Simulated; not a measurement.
# BaNb: one candidate of a structure search, part 2 of 4

Where does this trial cell of BaNb go when cell and atoms are let free?

DFT PBE, scalar-relativistic, plane waves, PAW. Earlier steps stand in the parts before.

### Step 5. Full relaxation

The end of the coarse run is made exact in the group found at a tolerance of 0.06 Å and reduced to its primitive cell.

File input.yaml:

```yaml
crystal:
  lattice:
    - [0.0, 3.1805195352, 3.1805195352]
    - [3.1805195352, 0.0, 3.1805195352]
    - [3.1805195352, 3.1805195352, 0.0]
  atoms:
    - { symbol: Ba, position: [0.0, 0.0, 0.0], spin: 0.2 }
    - { symbol: Nb, position: [0.5, 0.5, 0.5], spin: 2.22 }
basis:
  ecutwfc: 420
kpoints:
  mp_grid: { grid: [16, 16, 16] }
hamiltonian:
  xc: pbe
scf:
  occupations: { method: gaussian, width: 0.1 }
output:
  forces: true
  stress: true
  eigenvalues: true
  populations: true
  write_density: true
  write_potential: true
  elf: true
  volumetric_format: npy
magnetization:
  spin_polarized: true
relax:
  adjacent_minimum: "off"
  f_tol: 0.01
  max_steps: 80
  cell: { stress_tol: 0.05 }
```

Run with:

```
$ dft run input.yaml --threads 1 --pin off --max-ram 2560MiB --backend cpu --events-out ev --progress --plain --runs-dir out
```

What it wrote:

```text
Warning: RAYON_NUM_THREADS=1 ignored (pool sized by the plan → 1); use --threads N
Engine: dft, x86_64-unknown-linux-gnu
Pseudopotentials: kind: paw
Pseudopotential: Ba, paw, valence charge 10, recommended cutoff 420 eV (normal), Ba.paw
Pseudopotential: Nb, paw, valence charge 13, recommended cutoff 420 eV (normal), Nb.paw
Functional definition: PBE
  parameter kappa = 0.804
  parameter beta = 0.06672455060314922
  exchange = pbe_x(kappa = kappa, mu = beta*pi^2/3)
  correlation = pbe_c(beta = beta)
Crystal: 2 atoms, lattice volume = 64.346 Å³
Basis set: ecut = 420 eV, 1243 PW (Γ), exchange–correlation on 64×64×64 points (8 copies of the dense FFT grid, shifted against one another)
Bands: 17, of which v1, the nominal top of the filled ones, is band 12 counted from 1 (11 counted from 0)
Symmetry: 48 space group operations
Space group: Fm-3m (ITA 225), of the structure as read, at distance tolerance 4.0e-5 Å
Magnetic group: BNS 225.116 (UNI 1618), of the structure as read, at distance tolerance 4.0e-5 Å
k-points: 145 of 4096
Non-local potential: Ba, projectors of the file, l = 0: 3, l = 1: 2, l = 2: 2, l = 3: 2
Non-local potential: Nb, projectors of the file, l = 0: 3, l = 1: 2, l = 2: 2, l = 3: 1
PAW form: soft (Blöchl's): semilocal exchange-correlation on the pseudo side does not see the compensation charge
PAW one-centre angular grid: Ba, 194 points (default); XC on 64 Gauss nodes
PAW one-centre angular grid: Nb, 590 points (default); XC on 64 Gauss nodes
Initial density: superposition of atomic densities (chi_scale 0.1, normalization cell)
Starting moments: Σ|m| = 2.42 μB on 2 of 2 sites
Initial wavefunctions: pseudopotential atomic-orbital guess
Functional: x = pbe(κ = 0.804, μ = 0.2195149727645171), c = pbe(β = 0.06672455060314922)
SCF iter   1: F=—  HF=-10497.895011 eV  |F-HF|=—  |Δ(HF+E_count)|=         —  Δρ=2.59e-2 (↑2.59e-2 ↓1.50e-2)  dr2=2.17e0  dr2_m=2.99e-2  M=2.312 μB ∫|m|=2.313 μB  β_m=0.30  ethr=3.10e-3  ⟨swp⟩=6.9  Hψ=29668  notcnv=0
Mixer restart at iter 1: flushing history
preconditioner: auto → Kerker (q_TF=auto, 2.298 Å⁻¹)  [metal: Δε(μ)=0.009 eV  Ē_g=8.480 eV  σ=0.100 eV  W_gap=0.05  n_scr=14 (ndim 8)  ℏωp=16.7 eV  f_vac=0.000  D(μ)=3.46/eV (n_scr^D=26)]
spin=Collinear: Kerker preconditioning applied to the charge; magnetization (m = ρ↑ − ρ↓) channel mixes plain (no charge-response kernel on spin).
SCF iter   2: F=—  HF=-10497.785112 eV  |F-HF|=—  |Δ(HF+E_count)|=   1.10e-1  Δρ=1.63e-2 (↑1.63e-2 ↓1.09e-2)  dr2=9.47e-1  dr2_m=1.19e-2  M=2.286 μB ∫|m|=2.290 μB  β_m=0.57  ethr=3.10e-3  ⟨swp⟩=2.2  Hψ=8926  notcnv=0  defer=225
SCF iter   3: F=—  HF=-10497.562881 eV  |F-HF|=—  |Δ(HF+E_count)|=   2.22e-1  Δρ=3.85e-3 (↑3.85e-3 ↓2.95e-3)  dr2=1.46e-2  dr2_m=1.89e-3  M=2.264 μB ∫|m|=2.279 μB  β_m=0.78  ethr=3.10e-3  ⟨swp⟩=3.4  Hψ=8718  notcnv=0  defer=226
SCF iter   4: F=—  HF=-10497.625524 eV  |F-HF|=—  |Δ(HF+E_count)|=         —  Δρ=4.89e-3 (↑4.89e-3 ↓3.53e-3)  dr2=4.02e-3  dr2_m=1.02e-2  M=2.519 μB ∫|m|=2.540 μB  β_m=0.78  ethr=6.36e-5  ⟨swp⟩=2.1  Hψ=11095  notcnv=0  defer=220
Mixer restart at iter 4: flushing history
SCF iter   5: F=—  HF=-10497.631435 eV  |F-HF|=—  |Δ(HF+E_count)|=   5.91e-3  Δρ=3.15e-3 (↑3.15e-3 ↓2.23e-3)  dr2=2.21e-3  dr2_m=4.12e-3  M=2.637 μB ∫|m|=2.662 μB  β_m=0.69  ethr=1.75e-5  ⟨swp⟩=2.2  Hψ=7852  notcnv=0  defer=225
SCF iter   6: F=—  HF=-10497.634707 eV  |F-HF|=—  |Δ(HF+E_count)|=   3.27e-3  Δρ=7.44e-4 (↑7.13e-4 ↓7.44e-4)  dr2=8.18e-5  dr2_m=2.90e-4  M=2.800 μB ∫|m|=2.830 μB  β_m=0.95  ethr=9.59e-6  ⟨swp⟩=2.5  Hψ=9749  notcnv=0  defer=225
SCF iter   7: F=—  HF=-10497.635553 eV  |F-HF|=—  |Δ(HF+E_count)|=   8.46e-4  Δρ=3.14e-4 (↑3.11e-4 ↓3.14e-4)  dr2=1.35e-5  dr2_m=5.39e-5  M=2.859 μB ∫|m|=2.891 μB  β_m=0.97  ethr=3.56e-7  ⟨swp⟩=2.2  Hψ=8552  notcnv=0  defer=224
SCF iter   8: F=—  HF=-10497.635694 eV  |F-HF|=—  |Δ(HF+E_count)|=   1.41e-4  Δρ=6.76e-5 (↑6.43e-5 ↓6.76e-5)  dr2=1.17e-6  dr2_m=2.31e-6  M=2.895 μB ∫|m|=2.928 μB  β_m=0.99  ethr=5.87e-8  ⟨swp⟩=2.5  Hψ=8671  notcnv=0  defer=224
SCF iter   9: F=—  HF=-10497.635706 eV  |F-HF|=—  |Δ(HF+E_count)|=   1.24e-5  Δρ=2.83e-5 (↑2.83e-5 ↓1.79e-5)  dr2=5.45e-7  dr2_m=2.62e-7  M=2.907 μB ∫|m|=2.939 μB  β_m=0.99  ethr=5.07e-9  ⟨swp⟩=2.3  Hψ=8538  notcnv=0  defer=224
SCF iter  10: F=—  HF=-10497.635707 eV  |F-HF|=—  |Δ(HF+E_count)|=   8.70e-7  Δρ=5.32e-6 (↑5.07e-6 ↓5.32e-6)  dr2=7.21e-9  dr2_m=1.34e-8  M=2.909 μB ∫|m|=2.941 μB  β_m=1.00  ethr=2.37e-9  ⟨swp⟩=2.0  Hψ=7775  notcnv=0  defer=224
SCF iter  11: F=-10497.635707 eV  HF=-10497.635707 eV  |F-HF|=2.43e-9  |Δ(HF+E_count)|=   7.73e-8  Δρ=1.47e-6 (↑1.47e-6 ↓1.12e-6)  dr2=4.70e-9  dr2_m=2.68e-10  M=2.909 μB ∫|m|=2.941 μB  ethr=3.14e-11  ⟨swp⟩=8.9  Hψ=34235  notcnv=0
the search or the solves at the SCF's close seem to have found levels that the self-consistency loop had missed (the run counts 1). By its estimate they hold under 1e-12 electrons; where the run keeps them, the occupations were computed again with them
SCF 1 converged in 11 iterations: F = -10497.635707 eV  dr2 = 4.70e-9
relax step   1: F+E_penalty+E_count = -10497.63570716 eV  Δ(F+E_penalty+E_count) = +0.000e0 eV  max|allowed force component| = 1.391e-28 eV/Å  Δτ_max = 0.0000 Å  P = +3.738 GPa  Ω = 64.346 Å³  (11 SCF iters, dr2 threshold 1.00e-7 eV, accepted)
[... 24 lines left out ...]
relax step   2: F+E_penalty+E_count = -10497.76162912 eV  Δ(F+E_penalty+E_count) = -1.259e-1 eV  max|allowed force component| = 1.265e-29 eV/Å  Δτ_max = 0.0000 Å  P = +1.754 GPa  Ω = 71.688 Å³  energy of the carried Pulay correction = -3.905e-4 eV  (12 SCF iters, dr2 threshold 2.00e-7 eV, accepted)
[... 17 lines left out ...]
relax step   3: F+E_penalty+E_count = -10497.81075033 eV  Δ(F+E_penalty+E_count) = -4.912e-2 eV  max|allowed force component| = 9.023e-30 eV/Å  Δτ_max = 0.0000 Å  P = +0.451 GPa  Ω = 79.704 Å³  energy of the carried Pulay correction = -7.718e-4 eV  (10 SCF iters, dr2 threshold 2.00e-7 eV, accepted)
[... 17 lines left out ...]
relax step   4: F+E_penalty+E_count = -10497.81554744 eV  Δ(F+E_penalty+E_count) = -4.797e-3 eV  max|allowed force component| = 1.509e-29 eV/Å  Δτ_max = 0.0000 Å  P = +0.023 GPa  Ω = 82.914 Å³  energy of the carried Pulay correction = -9.130e-4 eV  (9 SCF iters, dr2 threshold 2.00e-7 eV, accepted)
[... 16 lines left out ...]
relax step   5: F+E_penalty+E_count = -10497.81756590 eV  Δ(F+E_penalty+E_count) = -2.018e-3 eV  max|allowed force component| = 1.505e-29 eV/Å  Δτ_max = 0.0000 Å  P = +0.061 GPa  Ω = 82.914 Å³  stress off target by 6.07e-2 GPa  SCF on the basis re-selected at this cell (its energy is not comparable with the rows above)  (10 SCF iters)
[... 14 lines left out ...]
relax step   6: F+E_penalty+E_count = -10497.81762465 eV  Δ(F+E_penalty+E_count) = -5.876e-5 eV  max|allowed force component| = 1.305e-29 eV/Å  Δτ_max = 0.0000 Å  P = -0.005 GPa  Ω = 83.389 Å³  energy of the carried Pulay correction = -2.351e-5 eV  (8 SCF iters, dr2 threshold 9.21e-9 eV, accepted)
[... 8 lines left out ...]
relax step   7: F+E_penalty+E_count = -10497.81764923 eV  Δ(F+E_penalty+E_count) = -2.458e-5 eV  max|allowed force component| = 1.591e-29 eV/Å  Δτ_max = 0.0000 Å  P = -0.005 GPa  Ω = 83.389 Å³  stress off target by 5.39e-3 GPa  SCF on the basis re-selected at this cell (its energy is not comparable with the rows above)  (4 SCF iters)
basis re-selected at this cell: Δ(F+E_penalty+E_count) = -2.458e-5 eV, ΔP = -0.000 GPa vs the last step (what re-selecting the basis moved, of the pressure what is left beyond the Pulay correction that the steps carried, after the strain that the cell walked since its last selection, with what the two solves' SCF thresholds leave and, on support functions, any second-order correction that the steps lacked; it is no measure of the basis error at this ecutwfc). This SCF's stress stands 5.39e-3 GPa from its target on what of the cell is left free (relax.cell.stress_tol is 5.00e-2 GPa) and its largest allowed force component is 1.59e-29 eV/Å (relax.f_tol is 1.00e-2 eV/Å): within both
SCF converged after 4 iterations
Magnetization: 4.1390 μB (13.5695 up, 9.4305 down)
Absolute magnetization: 4.1394 μB (∫|ρ↑−ρ↓|, with the PAW one-centre terms)
Spin contamination: 0.0437 ħ² per cell (⟨S²⟩ above its minimum at these occupations)
Per-site moments (μB) at R_I (Å): [(0.2470716525058719, 1.4303766637270263), (2.96327481900371, 1.4303766637270263)]
Free energy (F): -10497.817649 eV
Harris-Foulkes:  -10497.817649 eV  (|F-HF|=5.46e-11)
Internal energy: -10497.791991 eV  (E = F + TS)
E sigma→0 (E₀):  -10497.804820 eV
Entropy (-TS):   -0.025658 eV (-12.829 meV/atom)
Fermi energy:    7.614135 eV
--- Per-component energies (eV) ---
  E_band       = -255.344068
  E_kinetic    = 560.780715
  E_local      = -1542.176343  (includes V_loc(G=0)·N_el)
  E_nonlocal   = 183.059023
  E_hartree    = 516.246045
  E_xc         = -340.035715
  E_vxc        = -343.940159  (∫ρ·V_xc dr)
  E_paw        = -8301.127767  (= ΣΔE_a)
  E_vpaw       = -145.559497  (= ΣTr[D̂ρ^β])
  E_aug_tail   = 0.000006  (compensation charges beyond the density's cutoff)
  E_ewald      = -1574.537954
  E_smearing   = -0.025658  (= −TS)
  E_closure    = 0.000000  (closes the sum)
  Σ components = -10497.817649   (vs F -10497.817649, Δ=0.00e0)
--- Forces (eV/Å), atoms counted from 1 ---
  atom   1  Ba    -0.00000000     0.00000000    -0.00000000
  atom   2  Nb     0.00000000    -0.00000000    -0.00000000
  max |Σ_I F_I| component: 3.13e-29 eV/Å
--- Stress (GPa, compression-positive) ---
       -0.005390       0.000000      -0.000000
        0.000000      -0.005390       0.000000
       -0.000000       0.000000      -0.005390
  P = ⅓ Tr σ = -0.0054 GPa (-0.054 kbar)
--- Band table (eV; the first three rows and the last of 290) ---
  k-point 0 ↑: bands = ["-47.6176", "-23.8394", "-23.8394", "-23.8394", "-20.0470", "-5.2492", "-5.2492", "-5.2492", "3.9987", "6.2618", "6.2618", "6.5262", "6.5262", "6.5262", "11.9594", "11.9594", "11.9594"]
  k-point 1 ↑: bands = ["-47.6176", "-23.8397", "-23.8394", "-23.8394", "-20.0461", "-5.2603", "-5.2519", "-5.2519", "4.0572", "6.2909", "6.2909", "6.5260", "6.5517", "6.5517", "11.6588", "11.8658", "11.8658"]
  k-point 2 ↑: bands = ["-47.6175", "-23.8406", "-23.8394", "-23.8394", "-20.0436", "-5.2916", "-5.2595", "-5.2595", "4.2294", "6.3771", "6.3771", "6.5277", "6.6264", "6.6264", "11.1053", "11.5156", "11.5156"]
  k-point 144 ↓: bands = ["-46.0317", "-22.0212", "-22.0201", "-22.0201", "-19.9116", "-5.2369", "-5.2369", "-5.2058", "7.7226", "7.7531", "7.7531", "8.6549", "9.6493", "9.8091", "9.9503", "10.8254", "10.8254"]
--- Relaxed structure (5 steps of the walk, 5 accepted, 2 SCFs on fresh bases) ---
  F+E_penalty+E_count = -10497.81764923 eV   max|allowed force component| = 1.591e-29 eV/Å   (the final SCF, on the basis selected at the relaxed cell)
  cell:  # Å, volume = 83.3891 Å³
    - [2.7079115823259568e-33, 3.467579790853397, 3.467579790853397]
    - [3.467579790853397, 6.870790725607645e-34, 3.467579790853397]
    - [3.467579790853397, 3.467579790853397, 7.422125902604551e-34]
  atoms:
    - { symbol: Ba, position: [-2.7249273754978775e-34, 4.137852681301884e-34, 1.9175414864664392e-34] }
    - { symbol: Nb, position: [0.5, 0.5, 0.5] }
--- Löwdin populations: 2 sites ---
  site symbol       q [e]    m [muB]
     0     Ba      8.7435     0.0130
     1     Nb     13.7307     3.9403
  spilling = 0.022860 (of n_electrons = 23.000000)
```

Run time: 94 s. Hardware: 1 thread of Intel Xeon 6975P-C (Granite Rapids), shared host; peak memory 0.74 GiB.

Step by step:

| step | E - E(step 1) (eV/cell) | largest force component (eV/Å) | pressure (GPa) | volume (Å³) |
| --- | --- | --- | --- | --- |
| 1 | 0.0000 | 0.0000 | 3.74 | 64.35 |
| 2 | -0.1259 | 0.0000 | 1.75 | 71.69 |
| 3 | -0.1750 | 0.0000 | 0.45 | 79.70 |
| 4 | -0.1798 | 0.0000 | 0.02 | 82.91 |
| 5 | -0.1819 | 0.0000 | 0.06 | 82.91 |
| 6 | -0.1819 | 0.0000 | -0.01 | 83.39 |
| 7 | -0.1819 | 0.0000 | -0.01 | 83.39 |

Step 1 is the start. Steps 5, 7 each repeat the geometry before them on a plane-wave basis chosen anew, so the energy can jump there without any move.

Lengths and angles in the start's conventional setting:

|  | before | after | change |
| --- | --- | --- | --- |
| a (Å) | 6.361 | 6.935 | +9.0 % |
| b (Å) | 6.361 | 6.935 | +9.0 % |
| c (Å) | 6.361 | 6.935 | +9.0 % |
| volume (Å³/atom) | 32.17 | 41.69 | +29.6 % |
| shortest distance (Å) | 3.181 | 3.468 | +9.0 % |
| space group (0.01 Å) | Fm-3m | Fm-3m | same |

The run keeps the 48 symmetry operations of the start, so it could not have lowered the symmetry.

By site:

```
atom  moment in the atom's sphere (μB)  Löwdin electrons
 Ba1                              0.25              8.74
 Nb2                              2.96             13.73
```

The Löwdin counts miss 0.53 of the 23 electrons, which the atomic orbitals do not span, so they are no charges.

Axes a, b and c in the maps are those of this run's conventional cell (a, b, c = 6.935, 6.935, 6.935 Å).

Density in a lattice plane of the grid's cell (edges 6.94 and 6.94 Å, at 0.000 of the third edge), which holds Ba and Nb.

Values in e/Å³, 12 rows by 12 columns:
```
1.34 1.22 0.26 0.09 0.20 1.49 3.75 1.48 0.20 0.09 0.26 1.22
0.46 0.26 0.08 0.06 0.09 0.20 0.34 0.20 0.09 0.06 0.08 0.26
0.12 0.09 0.06 0.05 0.06 0.09 0.12 0.09 0.06 0.05 0.06 0.09
0.34 0.20 0.09 0.06 0.08 0.26 0.46 0.26 0.08 0.06 0.09 0.20
3.75 1.49 0.20 0.09 0.26 1.22 1.34 1.22 0.26 0.09 0.20 1.48
4.41 3.75 0.34 0.12 0.46 1.34 0.20 1.34 0.46 0.12 0.34 3.75
3.75 1.48 0.20 0.09 0.26 1.22 1.34 1.22 0.26 0.09 0.20 1.49
0.34 0.20 0.09 0.06 0.08 0.26 0.46 0.26 0.08 0.06 0.09 0.20
0.12 0.09 0.06 0.05 0.06 0.09 0.12 0.09 0.06 0.05 0.06 0.09
0.46 0.26 0.08 0.06 0.09 0.20 0.34 0.20 0.09 0.06 0.08 0.26
1.34 1.22 0.26 0.09 0.20 1.48 3.75 1.49 0.20 0.09 0.26 1.22
0.20 1.34 0.46 0.12 0.34 3.75 4.41 3.75 0.34 0.12 0.46 1.34
```
Columns run along the first of these edges and rows up along the second, over one cell in 12 and 12 even steps from the bottom left corner. Atoms in the plane (fractional): Ba at (0.00, 0.00), Ba at (0.50, 0.50), Nb at (0.00, 0.50), Nb at (0.50, 0.00).

ELF in the same plane.

Values, 12 rows by 12 columns:
```
0.67 0.87 0.48 0.19 0.27 0.64 0.78 0.64 0.27 0.19 0.48 0.87
0.70 0.48 0.11 0.22 0.31 0.27 0.37 0.27 0.31 0.22 0.10 0.48
0.19 0.19 0.22 0.27 0.22 0.19 0.19 0.19 0.22 0.27 0.22 0.19
0.37 0.27 0.31 0.22 0.11 0.48 0.70 0.48 0.10 0.22 0.31 0.27
0.78 0.64 0.27 0.19 0.48 0.87 0.67 0.87 0.48 0.19 0.27 0.64
0.07 0.78 0.37 0.19 0.70 0.67 0.04 0.67 0.70 0.19 0.37 0.78
0.78 0.64 0.27 0.19 0.48 0.87 0.67 0.87 0.48 0.19 0.27 0.64
0.37 0.27 0.31 0.22 0.10 0.48 0.70 0.48 0.11 0.22 0.31 0.27
0.19 0.19 0.22 0.27 0.22 0.19 0.19 0.19 0.22 0.27 0.22 0.19
0.70 0.48 0.10 0.22 0.31 0.27 0.37 0.27 0.31 0.22 0.11 0.48
0.67 0.87 0.48 0.19 0.27 0.64 0.78 0.64 0.27 0.19 0.48 0.87
0.04 0.67 0.70 0.19 0.37 0.78 0.07 0.78 0.37 0.19 0.70 0.67
```
Columns run along the first of these edges and rows up along the second, over one cell in 12 and 12 even steps from the bottom left corner. Atoms in the plane (fractional): Ba at (0.00, 0.00), Ba at (0.50, 0.50), Nb at (0.00, 0.50), Nb at (0.50, 0.00).

Both are smooth fields of the valence electrons: close to the nuclei they are not physical.

Spin density (up less down) in a lattice plane of the grid's cell (edges 6.94 and 6.94 Å, at 0.000 of the third edge), which holds Ba and Nb.

Ten even steps from ' ' (0.00 e/Å³) to '@' (0.57 e/Å³):
```
              ..::++%%%%@@%%%%++::..            
                ..::++##@@##++::..              
                  ..::--==--::..                
                    ..........                  
                                                
......                                      ....
==--::..                                  ..::--
@@##++::..                              ..::++##
@@%%%%++::..                          ..::++%%%%
@@@@@@##--..                          ..--##@@@@
@@%%%%++::..                          ..::++%%%%
@@##++::..                              ..::++##
==--::..                                  ..::--
......                                      ....
                                                
                    ..........                  
                  ..::--==--::..                
                ..::++##@@##++::..              
              ..::++%%%%@@%%%%++::..            
              ..--##@@@@@@@@@@##--..            
```
Columns run along the first of these edges and rows up along the second, over one cell in 24 and 20 even steps from the bottom left corner. Atoms in the plane (fractional): Ba at (0.00, 0.00), Ba at (0.50, 0.50), Nb at (0.00, 0.50), Nb at (0.50, 0.00).

(Continued in part 3 of 4.)
